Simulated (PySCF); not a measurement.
**CH₁₀GeOSi₂: a tour of settings**

Aim: see how CH₁₀GeOSi₂ (`C[SiH2][Si@H](O)[GeH3]`) answers to the choice of functional, basis, grid and SCF options.

Computed with PySCF 2.14.0, with density-fitted response routines of our own, on a single molecule in the gas phase. Atoms are numbered from 0 throughout.

### 1 Starting geometry

15 atoms, charge 0, multiplicity 1; geometry from: GFN2-xTB.

Bonds of the start (Å): C0–Si1 1.90, Si1–Si2 2.31, Si2–O3 1.63, Si2–Ge4 2.35, C0–H5 1.09, C0–H6 1.09, C0–H7 1.09, Si1–H8 1.47, Si1–H9 1.47, Si2–H10 1.48, O3–H11 0.95, Ge4–H12 1.50, Ge4–H13 1.51, Ge4–H14 1.50.

### 2 Nuclear shieldings: mPW1PW91/pcSseg-1

Job settings and geometry (Å):

```
{"job": {"kind": "nmr", "xc": "mPW1PW91", "basis": "pcSseg-1", "pop": false, "scf": {"damp": 0.2}}, "charge": 0, "multiplicity": 1}
C     -2.754860    -0.309038     0.008049
Si    -1.214511     0.779314    -0.211839
Si     0.694917    -0.528894    -0.211412
O      0.431124    -1.536088     1.046905
Ge     2.724770     0.613970     0.119074
H     -3.668434     0.278072     0.024866
H     -2.839637    -1.028427    -0.801783
H     -2.703193    -0.868658     0.937501
H     -1.341989     1.513310    -1.482409
H     -1.217941     1.801087     0.849097
H      0.905605    -1.365622    -1.409334
H      1.084431    -2.160869     1.351463
H      3.831911     0.336148    -0.861648
H      3.418915     0.371501     1.435750
H      2.644477     2.112185     0.075246
```

With the program's defaults for keys left out, this is: GIAO mPW1PW91/pcSseg-1 NMR shielding, non-relativistic, gas phase.

Started as:

```console
OMP_NUM_THREADS=1 python probes_run.py task.json out
```

The driver reads the jobs from task.json and runs them one after another.

What it wrote:

```text
damping 0.20 in the first 6 cycles
final grid: 113032 points
cycle   1  E = -2775.1391384455  dE = -4.632e-01  |g| = 1.110e+00  |ddm| = 3.479e+00
cycle   2  E = -2775.1333438496  dE =  5.795e-03  |g| = 9.608e-01  |ddm| = 1.444e+00
cycle   3  E = -2775.1354709112  dE = -2.127e-03  |g| = 9.676e-01  |ddm| = 1.489e+00
cycle   4  E = -2775.1012062037  dE =  3.426e-02  |g| = 1.009e+00  |ddm| = 1.659e+00
cycle   5  E = -2775.0991296688  dE =  2.077e-03  |g| = 1.062e+00  |ddm| = 1.722e+00
cycle   6  E = -2774.6139669444  dE =  4.852e-01  |g| = 1.827e+00  |ddm| = 3.229e+00
cycle   7  E = -2774.0738636454  dE =  5.401e-01  |g| = 2.742e+00  |ddm| = 3.873e+00
cycle   8  E = -2775.2620724860  dE = -1.188e+00  |g| = 3.173e-01  |ddm| = 1.431e+00
cycle   9  E = -2775.2819161224  dE = -1.984e-02  |g| = 6.546e-02  |ddm| = 3.251e-01
cycle  10  E = -2775.2824852709  dE = -5.691e-04  |g| = 2.135e-02  |ddm| = 6.588e-02
cycle  11  E = -2775.2825389137  dE = -5.364e-05  |g| = 4.313e-03  |ddm| = 1.614e-02
cycle  12  E = -2775.2825421924  dE = -3.279e-06  |g| = 7.845e-04  |ddm| = 5.267e-03
cycle  13  E = -2775.2825423721  dE = -1.796e-07  |g| = 1.554e-04  |ddm| = 1.237e-03
cycle  14  E = -2775.2825423800  dE = -7.906e-09  |g| = 5.735e-05  |ddm| = 2.774e-04
cycle  15  E = -2775.2825423808  dE = -8.808e-10  |g| = 1.204e-05  |ddm| = 6.555e-05
converged SCF energy = -2775.2825423808

GIAO shielding tensors (ppm)
atom      isotropic    diamagn.    paramagn.     s11        s22        s33       span
  0 C      195.962     252.014     -56.052    189.869    197.305    200.712     10.843
  1 Si     422.153     880.920    -458.767    391.503    408.470    466.487     74.985
  2 Si     361.117     878.753    -517.636    283.763    334.400    465.189    181.426
  3 O      335.673     388.751     -53.078    277.922    346.972    382.124    104.202
  4 Ge    1710.175    2757.913   -1047.738   1661.667   1705.253   1763.605    101.938
  5 H       31.317      27.996       3.320     26.253     28.027     39.670     13.417
  6 H       31.558      30.195       1.363     26.752     29.057     38.865     12.113
  7 H       31.165      30.607       0.557     25.961     29.698     37.835     11.874
  8 H       27.957      29.965      -2.008     24.354     26.618     32.899      8.545
  9 H       27.679      30.279      -2.600     23.804     26.773     32.459      8.655
 10 H       25.621      29.030      -3.408     22.690     24.601     29.572      6.882
 11 H       31.480      31.144       0.336     22.421     26.771     45.250     22.829
 12 H       28.601      29.416      -0.815     22.100     22.880     40.822     18.722
 13 H       28.634      29.676      -1.042     22.429     23.124     40.349     17.920
 14 H       28.748      29.945      -1.196     21.884     23.957     40.404     18.519
```

Wall time 21 s (1 thread of Arm Neoverse V2, shared host); peak memory 0.84 GiB.

The references, computed at this level on geometries of the same kind, shield at (ppm): 1H TMS 31.77, 13C TMS 186.1, 29Si TMS 347.9, 17O H2O 334.9. Their shielding less the atom's gives the shift. The references are single molecules in the gas phase, so shifts against H2O, NH3, PH3, H3PO4 or CFCl3 are not on the usual liquid scales and can be off by tens of ppm. Atoms listed in one row are averaged.

```tsv
atoms	environment	σ (ppm)	δ (ppm)
C0	methyl carbon bonded to Si	196.0	-9.9
H10	hydrogen on a silicon bonded to Ge, O, Si	25.62	6.14
H9	hydrogen on a silicon bonded to C, Si	27.68	4.09
H8	hydrogen on a silicon bonded to C, Si	27.96	3.81
H12, H13, H14	hydrogen on a germanium bonded to Si	28.66	3.10
H5, H6, H7	hydrogen on a methyl carbon bonded to Si	31.35	0.42
H11	hydrogen on an oxygen bonded to Si	31.48	0.29
Si2	silicon bonded to Ge, O, Si, H	361.1	-13.2
Si1	silicon bonded to C, Si, 2 H	422.2	-74.2
O3	oxygen bonded to Si, H	335.7	-0.8
Ge4	germanium bonded to Si, 3 H	1710	–
```

### 3 J couplings: PBE0/6-31G*

Settings changed since step 2:

```diff
@@ -1,2 +1,2 @@
-{"job": {"kind": "nmr", "xc": "mPW1PW91", "basis": "pcSseg-1", "pop": false, "scf": {"damp": 0.2}}, "charge": 0, "multiplicity": 1}
+{"job": {"kind": "j", "xc": "PBE0", "basis": "6-31G*", "scf": {"conv": 1e-08}}, "charge": 0, "multiplicity": 1}
 C     -2.754860    -0.309038     0.008049
```

Level: PBE0/6-31G* indirect spin-spin coupling, non-relativistic, gas phase.

What it wrote:

```text
final grid: 113032 points
cycle   1  E = -2774.2756379386  dE = -3.830e-01  |g| = 7.976e-01  |ddm| = 3.291e+00
cycle   2  E = -2774.1000936227  dE =  1.755e-01  |g| = 1.216e+00  |ddm| = 1.770e+00
cycle   3  E = -2774.3899146411  dE = -2.898e-01  |g| = 1.087e-01  |ddm| = 1.308e+00
cycle   4  E = -2774.3920408060  dE = -2.126e-03  |g| = 3.940e-02  |ddm| = 1.208e-01
cycle   5  E = -2774.3923294694  dE = -2.887e-04  |g| = 7.179e-03  |ddm| = 3.826e-02
cycle   6  E = -2774.3923462610  dE = -1.679e-05  |g| = 1.156e-03  |ddm| = 1.099e-02
cycle   7  E = -2774.3923466215  dE = -3.605e-07  |g| = 3.184e-04  |ddm| = 1.371e-03
cycle   8  E = -2774.3923466362  dE = -1.471e-08  |g| = 9.332e-05  |ddm| = 3.393e-04
cycle   9  E = -2774.3923466383  dE = -2.039e-09  |g| = 1.472e-05  |ddm| = 1.192e-04
converged SCF energy = -2774.3923466383

Indirect spin-spin couplings (Hz)
  i      j    bonds     total        FC       PSO       DSO        SD
  0 C    1 Si   1    -50.232   -50.072     1.224    -0.076    -1.308
  0 C    2 Si   2     -0.532    -0.642     0.039    -0.008     0.080
  0 C    3 O    3      0.355     0.358     0.013    -0.016         -
  0 C    5 H    1    136.983   134.935     1.385     0.664         -
  0 C    6 H    1    134.295   132.185     1.419     0.690         -
  0 C    7 H    1    136.249   134.204     1.350     0.695         -
  0 C    8 H    2      0.328     0.476     0.039    -0.187         -
  0 C    9 H    2      1.543     1.684     0.037    -0.177         -
  0 C   10 H    3     -0.487    -0.458     0.027    -0.056         -
  0 C   11 H    4     -0.471    -0.371     0.203    -0.303         -
  0 C   12 H    4      0.661     0.884     0.063    -0.287         -
  0 C   13 H    4      0.914     1.084     0.057    -0.226         -
  0 C   14 H    4     -0.232    -0.103     0.041    -0.170         -
  1 Si   2 Si   1     91.047    89.605    -1.146     0.070     2.518
  1 Si   3 O    2      9.956     9.940    -0.041     0.005     0.052
  1 Si   5 H    2      6.284     6.081     0.200     0.123    -0.120
  1 Si   6 H    2      6.505     6.383     0.196     0.096    -0.171
  1 Si   7 H    2      7.051     6.978     0.164     0.089    -0.180
  1 Si   8 H    1   -160.987  -161.090     0.836    -0.305    -0.428
  1 Si   9 H    1   -172.807  -172.939     0.884    -0.313    -0.440
  1 Si  10 H    2    -10.631   -10.659    -0.009     0.104    -0.066
  1 Si  11 H    3     -7.738    -7.881    -0.248     0.388     0.004
  1 Si  12 H    3     -6.060    -6.300    -0.074     0.308     0.007
  1 Si  13 H    3     -1.562    -1.760    -0.067     0.248     0.017
  1 Si  14 H    3      0.077     0.132    -0.031    -0.058     0.034
  2 Si   3 O    1    -16.726   -12.678    -4.509     0.068     0.394
  2 Si   5 H    3     -8.377    -8.411    -0.119     0.188    -0.035
  2 Si   6 H    3     -0.489    -0.516     0.038    -0.071     0.060
  2 Si   7 H    3     -0.410    -0.446     0.036    -0.045     0.045
  2 Si   8 H    2    -11.681   -11.539    -0.055     0.008    -0.095
  2 Si   9 H    2     -5.509    -5.492     0.023     0.036    -0.076
  2 Si  10 H    1   -167.274  -167.644     1.396    -0.561    -0.465
  2 Si  11 H    2      2.657     1.913     0.499     0.464    -0.219
  2 Si  12 H    2     -6.156    -6.496    -0.008     0.407    -0.059
  2 Si  13 H    2     -2.545    -2.868    -0.008     0.406    -0.075
  2 Si  14 H    2     -8.705    -8.982    -0.028     0.383    -0.078
  3 O    5 H    4      0.445     0.398    -0.051     0.098         -
  3 O    8 H    3     -7.269    -7.442    -0.027     0.199         -
  3 O    9 H    3      0.923     0.908    -0.010     0.025         -
  3 O   10 H    2     -3.975    -4.056    -0.035     0.115         -
  3 O   11 H    1    -85.326   -73.602   -11.102    -0.623         -
  3 O   12 H    3     -0.235    -0.458    -0.055     0.279         -
  3 O   13 H    3     -1.220    -1.187    -0.019    -0.015         -
  3 O   14 H    3     -0.993    -1.263    -0.032     0.301         -
  5 H    6 H    2    -17.462   -16.678     1.650    -2.434         -
  5 H    7 H    2    -17.462   -16.680     1.637    -2.419         -
  5 H    8 H    3      1.404     1.662     0.099    -0.358         -
  5 H    9 H    3      1.255     1.439     0.052    -0.236         -
  5 H   10 H    4     -0.721    -0.223     0.433    -0.931         -
  5 H   11 H    5     -0.742    -0.161     0.832    -1.413         -
  5 H   12 H    5     -0.251     0.507     0.308    -1.066         -
  5 H   14 H    5     -0.465    -0.127     0.209    -0.546         -
  6 H    7 H    2    -17.782   -17.072     1.587    -2.296         -
  6 H    8 H    3      1.071     1.297     0.080    -0.305         -
  6 H    9 H    3      9.310    10.716     0.800    -2.205         -
  6 H   10 H    4      0.222    -0.084    -0.235     0.541         -
  6 H   11 H    5     -0.301     0.079     0.662    -1.042         -
  6 H   12 H    5     -0.727    -0.080     0.201    -0.848         -
  6 H   13 H    5     -0.759    -0.060     0.274    -0.973         -
  6 H   14 H    5     -0.524     0.006     0.230    -0.761         -
  7 H    8 H    3      9.208    10.622     0.800    -2.214         -
  7 H    9 H    3      0.726     0.985     0.093    -0.352         -
  7 H   10 H    4     -0.177     0.141     0.166    -0.484         -
  7 H   11 H    5     -0.178    -0.019     0.649    -0.808         -
  7 H   12 H    5     -0.936    -0.076     0.274    -1.134         -
  7 H   13 H    5     -0.480    -0.080     0.149    -0.548         -
  7 H   14 H    5     -0.476     0.004     0.192    -0.671         -
  8 H    9 H    2     -5.083    -3.814     0.154    -1.423         -
  8 H   10 H    3     -1.529    -1.437    -0.033    -0.059         -
  8 H   11 H    4      2.175     3.296     0.776    -1.897         -
  8 H   12 H    4     -0.411     0.306     0.142    -0.858         -
  8 H   13 H    4     -1.668    -0.396     0.289    -1.561         -
  8 H   14 H    4      0.353     0.021    -0.107     0.439         -
  9 H   10 H    3      8.108     9.500     0.351    -1.743         -
  9 H   11 H    4     -1.048    -0.372     0.785    -1.462         -
  9 H   12 H    4     -1.658    -0.267     0.293    -1.684         -
  9 H   13 H    4     -0.685    -0.225     0.076    -0.536         -
  9 H   14 H    4      0.741     0.055    -0.212     0.898         -
 10 H   11 H    3     -1.264    -0.858     0.449    -0.855         -
 10 H   12 H    3      0.719     0.621    -0.091     0.189         -
 10 H   13 H    3      1.089     3.081     0.411    -2.403         -
 10 H   14 H    3      4.109     6.087     0.384    -2.363         -
 11 H   12 H    4     -1.279    -0.264     0.158    -1.173         -
 11 H   13 H    4      0.814     0.201    -0.358     0.971         -
 11 H   14 H    4     -2.264    -0.315     0.547    -2.496         -
 12 H   13 H    2     -9.904    -7.309     0.487    -3.082         -
 12 H   14 H    2    -10.987    -8.331     0.504    -3.159         -
 13 H   14 H    2    -12.428    -9.737     0.497    -3.188         -
```

Run time: 20 s. Hardware: 1 thread of Arm Neoverse V2, shared host; peak memory 0.85 GiB.

The basis is not made for couplings: without tight functions at the nuclei these values are rough.

A choice of the couplings up to four bonds, sorted by the number of bonds, with means over like pairs; isotopes 13C, 1H, 17O, 29Si:

```tsv
pair	bonds	J (Hz)	Fermi contact (Hz)	dihedral (°)
Si1–H9	1	-172.8	-172.9	–
Si2–H10	1	-167.3	-167.6	–
Si1–H8	1	-161.0	-161.1	–
C0–H5	1	135.8	133.8	–
Si1–Si2	1	91.0	89.6	–
O3–H11	1	-85.3	-73.6	–
C0–Si1	1	-50.2	-50.1	–
Si2–O3	1	-16.7	-12.7	–
H5–H6	2	-17.6	-16.8	–
Si2–H8	2	-11.7	-11.5	–
H12–H13	2	-11.1	-8.5	–
Si1–H10	2	-10.6	-10.7	–
Si1–O3	2	10.0	9.9	–
Si1–H5	2	6.6	6.5	–
Si2–H12	2	-5.8	-6.1	–
Si2–H9	2	-5.5	-5.5	–
H8–H9	2	-5.1	-3.8	–
H9–H10	3	8.1	9.5	-167
Si1–H11	3	-7.7	-7.9	-175
O3–H8	3	-7.3	-7.4	-165
H5–H8	3	3.9	4.5	–
H5–H9	3	3.8	4.4	–
Si2–H5	3	-3.1	-3.1	–
Si1–H12	3	-2.5	-2.6	–
H10–H12	3	2.0	3.3	–
H8–H10	3	-1.5	-1.4	-48
H8–H11	4	2.2	3.3	–
H9–H11	4	-1.0	-0.4	–
```

The spin-dipole term was solved for some atoms only; pairs without it lack that part.

The response was solved for the nuclei of C, H, Si alone, so couplings that need other nuclei can be missing.

Quadrupole couplings from the field gradients of the same density:

```tsv
atom	isotope	eQq/h (MHz)	η
Ge4	73Ge	12.1	0.28
O3	17O	-8.628	0.51
```

Joined with the shifts from before (mPW1PW91/pcSseg-1, unscaled), the couplings predict the line list below for 600 MHz.

1H NMR δ 6.14 (d of quint, J = 8.1, 1.9 Hz, 1H), 4.09 (ddq, J = 8.1, 5.1, 3.8 Hz, 1H), 3.81 (dqd, J = 5.1, 3.9, 1.5 Hz, 1H), 3.10 (d, J = 2.0 Hz, 3H), 0.42 (t, J = 3.8 Hz, 3H), 0.29 (br s, 1H).

[end of part 1 of 2]
